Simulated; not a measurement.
# Ga2SbN (ordered alloy on wurtzite lattice): the dielectric function from several functionals, part 2 of 2

Aim: the dielectric function of Ga2SbN (ordered alloy on wurtzite lattice) in the independent-particle picture, and how it depends on the functional. Plan: optics with PBE on 6×6×4; optics with r2SCAN on 6×6×4.

Plane waves, PAW; no local fields, no excitons; no spin-orbit coupling unless a run is so named. Earlier steps stand in the parts before.

## 3. Optics, r2SCAN

Input file input.yaml:

```yaml
crystal:
  lattice:
    - [3.6907761381, 0.0, 0.0]
    - [-1.845388069, 3.1963058953, 0.0]
    - [0.0, 0.0, 6.5164633227]
  atoms:
    - { symbol: "N", position: [0.6666666667, 0.3333333333, -0.002295081] }
    - { symbol: Sb, position: [0.3333333333, 0.6666666667, 0.4852780939] }
    - { symbol: Ga, position: [0.6666666667, 0.3333333333, 0.7012747746] }
    - { symbol: Ga, position: [0.3333333333, 0.6666666667, 0.0657422125] }
kpoints:
  mp_grid: { grid: [6, 6, 4] }
hamiltonian:
  xc: r2scan
scf:
  occupations: { method: fermi_dirac, width: 0.02 }
output:
  optics:
    e_range: [0, 12]
    de: 0.05
    sigma: 0.1
    bands: { spectra_wanted_up_to: 12 }
```

On the command line:

```sh
> dft run input.yaml --threads 4 --pin off --max-ram 3686MiB --backend cpu --events-out ev --progress --plain --runs-dir out
```

Log:

```text
Warning: RAYON_NUM_THREADS=4 ignored (pool sized by the plan → 4); use --threads N
Engine: dft, aarch64-unknown-linux-gnu
Pseudopotentials: kind: paw
Pseudopotential: N, paw, valence charge 5, recommended cutoff 500 eV (meta_gga), N.paw
Pseudopotential: Sb, paw, valence charge 15, recommended cutoff 500 eV (meta_gga), Sb.paw
Pseudopotential: Ga, paw, valence charge 13, recommended cutoff 500 eV (meta_gga), Ga.paw
Functional definition: r2SCAN
  parameter k0 = 0.174
  parameter k1 = 0.065
  parameter a1 = 4.9479
  exchange = r2scan_x(k0 = k0, k1 = k1, a1 = a1)
  correlation = r2scan_c
Crystal: 4 atoms, lattice volume = 76.874 Å³
Basis set: ecut = 500 eV, 1955 PW (Γ), exchange–correlation on 108×108×192 points (64 copies of the dense FFT grid, shifted against one another)
Bands: 28, of which v1, the nominal top of the filled ones, is band 23 counted from 1 (22 counted from 0)
Symmetry: 6 space group operations
Space group: P3m1 (ITA 156), of the structure as read, at distance tolerance 4.3e-5 Å
k-points: 24 of 144 (time reversal used)
Non-local potential: N, projectors of the file, l = 0: 2, l = 1: 2, l = 2: 1
Non-local potential: Sb, projectors of the file, l = 0: 2, l = 1: 2, l = 2: 2, l = 3: 2
Non-local potential: Ga, projectors of the file, l = 0: 2, l = 1: 2, l = 2: 3, l = 3: 1
PAW form: soft (Blöchl's): semilocal exchange-correlation on the pseudo side does not see the compensation charge
PAW frozen core: N, regenerated for the run's functional (the file was generated under x = pbe(κ = 0.804, μ = 0.2195149727645171), c = pbe(β = 0.06672455060314922))
PAW frozen core: Sb, regenerated for the run's functional (the file was generated under x = pbe(κ = 0.804, μ = 0.2195149727645171), c = pbe(β = 0.06672455060314922))
PAW frozen core: Ga, regenerated for the run's functional (the file was generated under x = pbe(κ = 0.804, μ = 0.2195149727645171), c = pbe(β = 0.06672455060314922))
PAW one-centre angular grid: N, 302 points (default); XC on 160 Gauss nodes
PAW one-centre angular grid: Sb, 590 points (default); XC on 160 Gauss nodes
PAW one-centre angular grid: Ga, 590 points (default); XC on 160 Gauss nodes
Initial density: superposition of atomic densities (neutral atoms: chi_scale 0, normalization atom), corrected by the library's trained network
Initial wavefunctions: pseudopotential atomic-orbital guess
Functional: x = r2scan, c = r2scan; τ floored in thin density (d = 2e-4 eV/Å³)
SCF iter   1: F=—  HF=-14463.832634 eV  |F-HF|=—  |Δ(HF+E_count)|=         —  Δρ=9.26e-3  dr2=3.82e-2  dr2_τ=3.88e-2  ethr=1.77e-3  ⟨swp⟩=6.3  Hψ=3240  notcnv=0
preconditioner: auto → LDOS  [metal: Δε(μ)=0.036 eV  Ē_g=15.330 eV  σ=0.020 eV  W_gap=0.40  n_scr=22 (ndim 8)  ℏωp=25.4 eV  f_vac=0.022  D(μ)=1.34/eV (n_scr^D=2)  β→1.0]
SCF iter   2: F=—  HF=-14463.885252 eV  |F-HF|=—  |Δ(HF+E_count)|=   5.26e-2  Δρ=7.17e-3  dr2=2.90e-2  dr2_τ=5.86e-4  ethr=8.31e-5  ⟨swp⟩=3.0  Hψ=1509  notcnv=0  defer=13
SCF iter   3: F=—  HF=-14463.858794 eV  |F-HF|=—  |Δ(HF+E_count)|=   2.65e-2  Δρ=1.66e-3  dr2=1.54e-3  dr2_τ=3.09e-5  ethr=6.30e-5  ⟨swp⟩=2.5  Hψ=1211  notcnv=0  defer=13
SCF iter   4: F=—  HF=-14463.857982 eV  |F-HF|=—  |Δ(HF+E_count)|=   8.12e-4  Δρ=3.34e-4  dr2=1.82e-4  dr2_τ=1.37e-5  ethr=3.34e-6  ⟨swp⟩=2.0  Hψ=1198  notcnv=0  defer=13
SCF iter   5: F=—  HF=-14463.857947 eV  |F-HF|=—  |Δ(HF+E_count)|=   3.50e-5  Δρ=2.12e-4  dr2=4.38e-5  dr2_τ=3.44e-7  ethr=3.95e-7  ⟨swp⟩=2.0  Hψ=1210  notcnv=0  defer=13
SCF iter   6: F=—  HF=-14463.857941 eV  |F-HF|=—  |Δ(HF+E_count)|=   5.78e-6  Δρ=8.61e-5  dr2=1.27e-5  dr2_τ=1.16e-7  ethr=9.52e-8  ⟨swp⟩=2.0  Hψ=1090  notcnv=0  defer=13
SCF iter   7: F=—  HF=-14463.857935 eV  |F-HF|=—  |Δ(HF+E_count)|=   5.76e-6  Δρ=3.00e-5  dr2=1.42e-6  dr2_τ=8.91e-9  ethr=2.75e-8  ⟨swp⟩=2.0  Hψ=1090  notcnv=0  defer=13
SCF iter   8: F=—  HF=-14463.857940 eV  |F-HF|=—  |Δ(HF+E_count)|=   4.39e-6  Δρ=8.49e-6  dr2=8.59e-8  dr2_τ=1.69e-9  ethr=3.08e-9  ⟨swp⟩=2.3  Hψ=1187  notcnv=0  defer=13
SCF iter   9: F=—  HF=-14463.857940 eV  |F-HF|=—  |Δ(HF+E_count)|=   2.02e-8  Δρ=2.26e-6  dr2=4.15e-9  dr2_τ=3.45e-10  ethr=1.87e-10  ⟨swp⟩=3.0  Hψ=1278  notcnv=0  defer=13
SCF iter  10: F=—  HF=-14463.857940 eV  |F-HF|=—  |Δ(HF+E_count)|=   1.62e-9  Δρ=7.06e-7  dr2=4.27e-10  dr2_τ=3.01e-11  ethr=9.02e-12  ⟨swp⟩=2.0  Hψ=1210  notcnv=0  defer=13
SCF iter  11: F=—  HF=-14463.857940 eV  |F-HF|=—  |Δ(HF+E_count)|=  1.95e-10  Δρ=2.00e-7  dr2=3.56e-11  dr2_τ=9.55e-13  ethr=1.00e-12  ⟨swp⟩=2.0  Hψ=1210  notcnv=0  defer=13
SCF iter  12: F=-14463.857940 eV  HF=-14463.857940 eV  |F-HF|=1.82e-12  |Δ(HF+E_count)|=  2.73e-11  Δρ=8.01e-8  dr2=3.58e-12  dr2_τ=3.60e-13  ethr=1.00e-12  ⟨swp⟩=5.5  Hψ=1958  notcnv=0
SCF 1 converged in 12 iterations: F = -14463.857940 eV  dr2 = 3.58e-12
NSCF: frozen V_eff on 24 k-points
Optics k sum: 0 of 24 k-points
[...]
output.optics: what the bands over the 48 summed would add to eps1, eps2 and the energy-loss function is held between a lower and an upper bound (8 Lanczos steps). eps1, eps2 and their loss function (loss_summed_bands) are given on every row as the summed bands alone make them. Along an axis, on a row where the two bounds hold the loss function to about 1 % of the greater of itself and 0.5 % of |1/eps|, its cell (loss_completed) is given, with the completed eps1 and eps2 that it is formed of (a cell that is left empty reads nan in the table and null in the record). The two bounds hold it so along every axis on all 240 rows up to 12.000 eV. The run works to bound the rows up to 12.000 eV and no higher ones: a peak of the loss function over that energy may be left empty with no warning. To have the run work for it, set output.optics.bands.spectra_wanted_up_to to a higher energy. perfect_screening_sum, loss_f_sum_n_eff and, beside carriers, perfect_screening_limit are those of loss_summed_bands: over the bounded function the two sums would run over rows that are not all bounded, and lack what the bands left out lay past the top of the energy grid. Bounded is said of the bands left out alone, which are those that the basis at basis.ecutwfc holds: it says nothing of that cutoff, of the k-point mesh, of what the sum inside its cells errs by (eps2_relative_error), of the factors of all_electron_strengths, nor of how far the SCF is converged. The bands left out are taken at the k-points, and what their mean over the points' cells stands off that by is in neither bound: the run's estimate of it, which the test of a row counts in, is 0.08 % of |eps| at the most among the values given; where the mean stood off by over 0.5 % the points' spread read 0.1 to 3 times that
SCF converged after 12 iterations
Free energy (F): -14463.857940 eV
Harris-Foulkes:  -14463.857940 eV  (|F-HF|=1.82e-12)
Internal energy: -14463.856000 eV  (E = F + TS)
E sigma→0 (E₀):  -14463.856970 eV
Entropy (-TS):   -0.001940 eV (-0.485 meV/atom)
Fermi energy:    9.803524 eV
--- Per-component energies (eV) ---
  E_band       = -286.085107
  E_kinetic    = 563.864626
  E_local      = -5794.001854  (includes V_loc(G=0)·N_el)
  E_nonlocal   = 1265.129469
  E_hartree    = 2672.891341
  E_xc         = -310.114449
  E_vxc        = -304.278564  (∫ρ·V_xc dr)
  E_paw        = -8740.727059  (= ΣΔE_a)
  E_vpaw       = -1380.666517  (= ΣTr[D̂ρ^β])
  E_aug_tail   = -0.000061  (compensation charges beyond the density's cutoff)
  E_vtau       = 18.084995  (kinetic-family band-sum trace: ∫τ·v_τ [+ j·A + Jᵃ·Aᵃ] dr)
  E_ewald      = -4120.068346
  E_core_change = -0.829667  (= ΣΔE_core)
  E_smearing   = -0.001940  (= −TS)
  E_closure    = -0.000000  (closes the sum)
  Σ components = -14463.857940   (vs F -14463.857940, Δ=0.00e0)
--- Band table (eV; the first three rows and the last of 24) ---
  k-point 0: bands = ["-20.3870", "-20.3870", "-20.3564", "-20.3423", "-20.3423", "-7.6976", "-6.6087", "-6.6087", "-6.6036", "-6.5473", "-6.5473", "-6.3990", "-6.3990", "-6.2829", "-6.2829", "-5.8121", "-2.9501", "1.5572", "6.3594", "6.3594", "7.1159", "7.3554", "10.8599", "10.8599", "13.1135", "14.2982", "14.2982", "15.0384"]
  k-point 1: bands = ["-20.3870", "-20.3870", "-20.3563", "-20.3423", "-20.3423", "-7.6914", "-6.6084", "-6.6084", "-6.5924", "-6.5481", "-6.5481", "-6.3982", "-6.3982", "-6.2834", "-6.2834", "-5.7926", "-3.1422", "2.1975", "5.5562", "6.3726", "6.3726", "8.4846", "10.8061", "10.8061", "12.6984", "14.4534", "14.4534", "14.5784"]
  k-point 2: bands = ["-20.3870", "-20.3870", "-20.3563", "-20.3423", "-20.3423", "-7.6853", "-6.6081", "-6.6081", "-6.5811", "-6.5489", "-6.5489", "-6.3974", "-6.3974", "-6.2838", "-6.2838", "-5.7708", "-3.3182", "3.4989", "3.9642", "6.3861", "6.3861", "8.9967", "10.7531", "10.7531", "12.2283", "14.6819", "14.7263", "14.7263"]
  k-point 23: bands = ["-20.3830", "-20.3768", "-20.3414", "-20.3400", "-20.3362", "-7.5656", "-6.6442", "-6.6059", "-6.5670", "-6.5026", "-6.4640", "-6.4023", "-6.3681", "-6.3241", "-6.3171", "-4.9785", "-0.0021", "1.8553", "2.2787", "4.0243", "5.2198", "5.8224", "7.4581", "10.9309", "11.3961", "12.1405", "13.3157", "14.8774"]
```

Run time: 3.3 min. Hardware: 4 threads of Arm Neoverse V2, shared host; peak memory 1 GiB.

optics.tsv begins:

```
# eps2_relative_error = 0.0033
# drude_weight_relative_error = 0.0462
# drude_damping_ev = 0e0
# drude_plasma_energy_squared_ev2(xx yy zz xy xz yz) = 21.283020 21.283020 6.194128 -0.000000 0.000000 0.000000
# drude_plasma_energy_ev(xx yy zz) = 4.613352 4.613352 2.488801
# f_sum_n_eff(xx yy zz) = 19.353031 19.353031 19.396221 of n_electrons = 46.000000
# n_bands = 48
# n_bands_set_by = photon_energy
# valid_up_to_ev = 19.991969
```

The dielectric function from optics.tsv (yy equals xx), one row in 15 (narrow peaks fall between the rows):

```tsv
E (eV)	ε₂ xx	ε₂ zz	ε₁ xx	ε₁ zz
0.05	67.49	36.18	-8385.60	-2411.00
0.80	11.30	1.00	-19.02	-0.06
1.55	5.42	0.62	-4.24	9.47
2.30	4.17	1.55	8.81	15.28
3.05	9.51	14.83	5.78	18.96
3.80	7.78	16.36	5.70	8.02
4.55	10.61	15.62	4.95	2.05
5.30	11.62	13.71	-2.64	-0.28
6.05	7.12	14.36	-1.89	-0.18
6.80	5.39	7.32	-3.18	-8.10
7.55	4.13	2.79	-1.79	-5.43
8.30	4.37	2.51	-2.30	-3.52
9.05	2.40	1.39	-2.31	-2.68
9.80	2.21	1.43	-1.98	-2.34
10.55	1.63	1.02	-1.77	-1.70
11.30	1.28	0.58	-1.24	-1.19
```

Tallest peaks of ε₂ (mean of the periodic axes): 83.4 at 0.10 eV, 13.2 at 4.05 eV, 13.7 at 4.85 eV. The bands are partly filled, so the low end hangs on the mesh and the damping.

## 4. Comparison

```
 level   mesh  tallest peak of ε₂     time
   PBE  6×6×4     90.8 at 0.10 eV  2.3 min
r2SCAN  6×6×4     83.4 at 0.10 eV  3.3 min
```

## 5. Outcome

The summary covers parts 1 to 2.

```
                  quantity            value
   tallest peak of ε₂, PBE  90.8 at 0.10 eV
tallest peak of ε₂, r2SCAN  83.4 at 0.10 eV
```

The bands overlap (by 1.1 to 1.3 eV on the mesh), so no ε∞ is quoted there; free carriers add a Drude term, which without damping shows in ε₁ alone. For such bands the peaks and the Drude weight on a 6×6×4 mesh aren't converged.
